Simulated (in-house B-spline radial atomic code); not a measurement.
# Eu⁵⁺: a fraction of an electron removed from 4d

How does the BP86 energy of Eu⁵⁺ change when part of an electron is removed from 4d?

The numbers are computed with in-house B-spline radial atomic code version 1 (non-relativistic BP86, spin-polarised, spherical fractional occupations, point nucleus, basis-set limit), except any that are marked as measured or tabulated.

## Step 1: The atom as given

- element: europium (Z = 63)
- charge: +5
- electrons: 58
- configuration: [Kr] 4d10 4f5 5s2 5p5
- Hamiltonian: non-relativistic
- nucleus: point

The outer shells:

[Kr] 4d10 4f5 5s2 5p5
```
[Kr] core
4d [↑↓][↑↓][↑↓][↑↓][↑↓]
4f [↑ ][↑ ][↑ ][↑ ][↑ ][  ][  ]
5s [↑↓]
5p [↑↓][↑↓][↑ ]
```

Where spins are not typed, each open shell is filled with up spins first.

## Step 2: The start, at fraction 0

Settings of the run:

```ini
Z = 63
electrons = 58.0
configuration = [Kr] 4d10 4f5 5s2 5p5
hamiltonian = nr
method = b88,p86
spin_polarised = True
```

Results of the run (chosen fields of its result record, rounded):

```text
status: converged
scf [iteration, energy, orbital gradient]:
  - [1, -10385.9076625, 0.898]
  - [2, -10401.03644, 1.12]
  - [3, -10420.9585876, 0.219]
  - [4, -10421.7673432, 0.06]
  - [5, -10421.8158433, 0.0161]
  - [6, -10421.8197945, 0.00725]
  - [7, -10421.8206184, 0.000625]
  - [8, -10421.8206283, 3.45e-05]
  - [9, -10421.8206283, 2.53e-06]
  - [10, -10421.8206283, 1.02e-07]
energy [hartree]: {"total": -10421.8206283, "kinetic": 10418.734974, "nuclear": -24580.549404, "coulomb": 3972.06616025, "xc": -232.072358603}
orbitals [hartree, bohr; first row names the columns]:
  - ["name", "occ", "eps", "<r>", "<r^2>", "<1/r>", "r_max", "density_at_nucleus", "spin_orbit_zeta"]
  - ["1s up", 1.0, -1676.6093, 0.024082, 0.00077523, 62.463, 0.015965, 78291.0, "-"]
  - ["1s down", 1.0, -1676.6065, 0.024081, 0.00077523, 62.463, 0.015965, 78291.0, "-"]
  - ["2s up", 1.0, -268.04195, 0.10262, 0.012352, 14.503, 0.087522, 8421.9, "-"]
  - ["2s down", 1.0, -268.03809, 0.10262, 0.012352, 14.504, 0.087522, 8422.2, "-"]
  - ["2p up", 3.0, -254.90679, 0.087059, 0.0091941, 14.528, 0.068156, "-", 13.798]
  - ["2p down", 3.0, -254.90298, 0.087058, 0.0091937, 14.528, 0.068156, "-", 13.798]
  - ["3s up", 1.0, -60.850425, 0.26558, 0.080377, 5.4535, 0.24426, 1768.1, "-"]
  - ["3s down", 1.0, -60.758231, 0.26536, 0.080244, 5.4589, 0.24415, 1771.8, "-"]
  - ["3p up", 3.0, -55.028147, 0.25534, 0.075381, 5.392, 0.23149, "-", 2.7773]
  - ["3p down", 3.0, -54.943381, 0.2551, 0.075238, 5.3974, 0.23137, "-", 2.7834]
  - ["3d up", 5.0, -44.171813, 0.22704, 0.060486, 5.2881, 0.18512, "-", 0.41542]
  - ["3d down", 5.0, -44.109756, 0.22677, 0.060331, 5.2931, 0.18501, "-", 0.41636]
  - ["4s up", 1.0, -13.981426, 0.5974, 0.40218, 2.3339, 0.55746, 418.4, "-"]
  - ["4s down", 1.0, -13.804114, 0.59761, 0.40245, 2.3319, 0.55743, 417.37, "-"]
  - ["4p up", 3.0, -11.716801, 0.61136, 0.42438, 2.2421, 0.56323, "-", 0.6163]
  - ["4p down", 3.0, -11.540076, 0.61167, 0.42481, 2.2399, 0.5632, "-", 0.61455]
  - ["4d up", 5.0, -7.6863619, 0.64579, 0.48233, 2.0429, 0.57107, "-", 0.077379]
  - ["4d down", 5.0, -7.510792, 0.64661, 0.48372, 2.0399, 0.57111, "-", 0.07706]
  - ["4f up", 5.0, -2.7767161, 0.77863, 0.74748, 1.6102, 0.56295, "-", 0.0084182]
  - ["5s up", 1.0, -3.629675, 1.3637, 2.0751, 0.96621, 1.2594, 80.679, "-"]
  - ["5s down", 1.0, -3.5244179, 1.3787, 2.1213, 0.95329, 1.269, 77.929, "-"]
  - ["5p up", 3.0, -2.9513043, 1.4798, 2.4518, 0.88276, 1.351, "-", 0.10592]
  - ["5p down", 2.0, -2.85894, 1.5003, 2.5205, 0.86808, 1.3647, "-", 0.10134]
sum_r [bohr^k]: {"-1": 390.1675, "1": 30.50866, "2": 29.8105}
density_at_nucleus [bohr^-3]: 177960.7
spin_density_at_nucleus [bohr^-3]: -0.283339
mass_velocity [hartree]: -1313.304
darwin [hartree]: 937.8109
```

Run time: 0.19 s. Hardware: 1 thread, shared host.

## Step 3: 0.12 electron removed from 4d

Settings of the run:

```ini
Z = 63
electrons = 57.88
configuration = [Kr] 4d9.88 4f5 5s2 5p5
hamiltonian = nr
method = b88,p86
spin_polarised = True
```

From the record:

```text
status: converged
iterations: 10
energy [hartree]: {"total": -10420.9128456, "kinetic": 10417.8341288, "nuclear": -24572.093325, "coulomb": 3965.27644611, "xc": -231.930095539}
orbitals [hartree, bohr; first row names the columns]:
  - ["name", "occ", "eps", "<r>"]
  - ["1s up", 1.0, -1676.7451, 0.024082]
  - ["1s down", 1.0, -1676.7421, 0.024081]
  - ["2s up", 1.0, -268.17911, 0.10262]
  - ["2s down", 1.0, -268.17261, 0.10262]
  - ["2p up", 3.0, -255.0443, 0.087059]
  - ["2p down", 3.0, -255.03848, 0.087057]
  - ["3s up", 1.0, -60.978071, 0.26557]
  - ["3s down", 1.0, -60.883714, 0.26535]
  - ["3p up", 3.0, -55.15622, 0.25533]
  - ["3p down", 3.0, -55.069261, 0.25509]
  - ["3d up", 5.0, -44.301719, 0.22702]
  - ["3d down", 5.0, -44.236995, 0.22675]
  - ["4s up", 1.0, -14.099271, 0.59709]
  - ["4s down", 1.0, -13.914719, 0.59734]
  - ["4p up", 3.0, -11.833821, 0.61094]
  - ["4p down", 3.0, -11.649983, 0.6113]
  - ["4d up", 5.0, -7.8014239, 0.64495]
  - ["4d down", 4.88, -7.6190522, 0.64589]
  - ["4f up", 5.0, -2.8843685, 0.77337]
  - ["5s up", 1.0, -3.7079358, 1.3587]
  - ["5s down", 1.0, -3.6016767, 1.3737]
  - ["5p up", 3.0, -3.0254458, 1.4727]
  - ["5p down", 2.0, -2.9322243, 1.4931]
sum_r [bohr^k]: {"-1": 390.0332, "1": 30.34835, "2": 29.52515}
energy_minus_base [hartree]: 0.907782738
```

Wall time 0.09 s (1 thread, shared host).

energy_minus_base is the energy less that of the reference run.

## Step 4: 0.17 electron removed from 4d

Settings of the run:

```ini
Z = 63
electrons = 57.83
configuration = [Kr] 4d9.83 4f5 5s2 5p5
hamiltonian = nr
method = b88,p86
spin_polarised = True
```

From the record:

```text
status: converged
iterations: 10
energy [hartree]: {"total": -10420.5307601, "kinetic": 10417.4549518, "nuclear": -24568.5510476, "coulomb": 3962.43594015, "xc": -231.870604524}
orbitals [hartree, bohr; first row names the columns]:
  - ["name", "occ", "eps", "<r>"]
  - ["1s up", 1.0, -1676.8019, 0.024082]
  - ["1s down", 1.0, -1676.7989, 0.024082]
  - ["2s up", 1.0, -268.23658, 0.10262]
  - ["2s down", 1.0, -268.22897, 0.10262]
  - ["2p up", 3.0, -255.10191, 0.087059]
  - ["2p down", 3.0, -255.09524, 0.087057]
  - ["3s up", 1.0, -61.031557, 0.26557]
  - ["3s down", 1.0, -60.936299, 0.26534]
  - ["3p up", 3.0, -55.209885, 0.25533]
  - ["3p down", 3.0, -55.122012, 0.25508]
  - ["3d up", 5.0, -44.35615, 0.22702]
  - ["3d down", 5.0, -44.290315, 0.22674]
  - ["4s up", 1.0, -14.148615, 0.59695]
  - ["4s down", 1.0, -13.961038, 0.59722]
  - ["4p up", 3.0, -11.88282, 0.61076]
  - ["4p down", 3.0, -11.696011, 0.61115]
  - ["4d up", 5.0, -7.8496064, 0.6446]
  - ["4d down", 4.83, -7.6643911, 0.64559]
  - ["4f up", 5.0, -2.9295023, 0.77124]
  - ["5s up", 1.0, -3.7407002, 1.3566]
  - ["5s down", 1.0, -3.6340161, 1.3717]
  - ["5p up", 3.0, -3.0564983, 1.4698]
  - ["5p down", 2.0, -2.9629114, 1.4902]
sum_r [bohr^k]: {"-1": 389.977, "1": 30.28205, "2": 29.40797}
energy_minus_base [hartree]: 1.28986825
```

Wall time 0.09 s (1 thread, shared host).

## Step 5: 0.29 electron removed from 4d

Settings of the run:

```ini
Z = 63
electrons = 57.71
configuration = [Kr] 4d9.71 4f5 5s2 5p5
hamiltonian = nr
method = b88,p86
spin_polarised = True
```

From the record:

```text
status: converged
iterations: 10
energy [hartree]: {"total": -10419.6044795, "kinetic": 10416.5356954, "nuclear": -24560.004814, "coulomb": 3955.59196846, "xc": -231.727329451}
orbitals [hartree, bohr; first row names the columns]:
  - ["name", "occ", "eps", "<r>"]
  - ["1s up", 1.0, -1676.939, 0.024082]
  - ["1s down", 1.0, -1676.936, 0.024082]
  - ["2s up", 1.0, -268.37523, 0.10262]
  - ["2s down", 1.0, -268.36496, 0.10262]
  - ["2p up", 3.0, -255.2409, 0.087058]
  - ["2p down", 3.0, -255.2322, 0.087056]
  - ["3s up", 1.0, -61.160632, 0.26556]
  - ["3s down", 1.0, -61.063214, 0.26533]
  - ["3p up", 3.0, -55.339391, 0.25532]
  - ["3p down", 3.0, -55.249327, 0.25507]
  - ["3d up", 5.0, -44.487505, 0.227]
  - ["3d down", 5.0, -44.418997, 0.22672]
  - ["4s up", 1.0, -14.267612, 0.59663]
  - ["4s down", 1.0, -14.072755, 0.59694]
  - ["4p up", 3.0, -12.000984, 0.61033]
  - ["4p down", 3.0, -11.807021, 0.61078]
  - ["4d up", 5.0, -7.9658094, 0.64376]
  - ["4d down", 4.71, -7.7737454, 0.64487]
  - ["4f up", 5.0, -3.0384803, 0.76624]
  - ["5s up", 1.0, -3.819703, 1.3517]
  - ["5s down", 1.0, -3.7119809, 1.3669]
  - ["5p up", 3.0, -3.1314038, 1.4628]
  - ["5p down", 2.0, -3.0369206, 1.4832]
sum_r [bohr^k]: {"-1": 389.8413, "1": 30.12409, "2": 29.13075}
energy_minus_base [hartree]: 2.21614884
```

Wall time 0.09 s (1 thread, shared host).

## Step 6: 0.45 electron removed from 4d

Settings of the run:

```ini
Z = 63
electrons = 57.55
configuration = [Kr] 4d9.55 4f5 5s2 5p5
hamiltonian = nr
method = b88,p86
spin_polarised = True
```

From the record:

```text
status: converged
iterations: 10
energy [hartree]: {"total": -10418.3489405, "kinetic": 10415.2896169, "nuclear": -24548.5129722, "coulomb": 3946.40966503, "xc": -231.535250249}
orbitals [hartree, bohr; first row names the columns]:
  - ["name", "occ", "eps", "<r>"]
  - ["1s up", 1.0, -1677.1235, 0.024082]
  - ["1s down", 1.0, -1677.1203, 0.024082]
  - ["2s up", 1.0, -268.56168, 0.10262]
  - ["2s down", 1.0, -268.54785, 0.10262]
  - ["2p up", 3.0, -255.4278, 0.087057]
  - ["2p down", 3.0, -255.41638, 0.087055]
  - ["3s up", 1.0, -61.33426, 0.26555]
  - ["3s down", 1.0, -61.233963, 0.26531]
  - ["3p up", 3.0, -55.513599, 0.25531]
  - ["3p down", 3.0, -55.420611, 0.25505]
  - ["3d up", 5.0, -44.664194, 0.22698]
  - ["3d down", 5.0, -44.592114, 0.2267]
  - ["4s up", 1.0, -14.427499, 0.5962]
  - ["4s down", 1.0, -14.222886, 0.59656]
  - ["4p up", 3.0, -12.159754, 0.60976]
  - ["4p down", 3.0, -11.956202, 0.61028]
  - ["4d up", 5.0, -8.1219621, 0.64264]
  - ["4d down", 4.55, -7.9207101, 0.6439]
  - ["4f up", 5.0, -3.1851984, 0.75983]
  - ["5s up", 1.0, -3.9258364, 1.3452]
  - ["5s down", 1.0, -3.816691, 1.3605]
  - ["5p up", 3.0, -3.2320999, 1.4537]
  - ["5p down", 2.0, -3.1363793, 1.474]
sum_r [bohr^k]: {"-1": 389.6589, "1": 29.91592, "2": 28.76955}
energy_minus_base [hartree]: 3.47168784
```

It took 0.09 s on 1 thread, shared host.

[end of part 1 of 2]
